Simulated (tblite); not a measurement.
# CH8B2SSi: the cost of one run

Computed with tblite 0.8.0 and PySCF 2.14.0, with density-fitted response routines of our own, on a single molecule in the gas phase. Atoms count from 0, in the outputs and in this text.

## (1) The starting structure

13 atoms, charge 0, multiplicity 1; geometry from: force field or distance geometry start.

Bonds of the start (Å): B0–C1 1.60, C1–B2 1.59, C1–S3 1.82, S3–Si4 2.15, B0–H5 1.17, B0–H6 1.20, C1–H7 1.10, B2–H8 1.17, B2–H9 1.18, Si4–H10 1.47, Si4–H11 1.49, Si4–H12 1.48.

## (2) Geometry optimisation with GFN2-xTB

Job settings and geometry (Å):

```
{"job": {"kind": "relax", "xc": "GFN2-xTB", "basis": "xTB"}, "charge": 0, "multiplicity": 1}
B     -0.868700    -0.466600    -1.237700
C     -1.206100     0.272400     0.135900
B     -1.144800    -0.725800     1.368900
S      0.060900     1.565100     0.358100
Si     1.938300     0.634600    -0.144600
H     -0.548900    -1.587500    -1.308100
H     -0.977100     0.207900    -2.221300
H     -2.173400     0.799700     0.111300
H     -1.081900    -1.889400     1.257400
H     -1.178500    -0.252700     2.453500
H      2.211700    -0.547500     0.683500
H      2.011900     0.307800    -1.591600
H      2.952100     1.682600     0.116900
```

Launch:

```
$ OMP_NUM_THREADS=1 python probes_run.py task.json out
```

This one command runs all jobs of the session in turn.

Q: Estimate the wall time of this first job on 1 thread of Intel Xeon at 2.50GHz, shared host.

About 2.5 s.
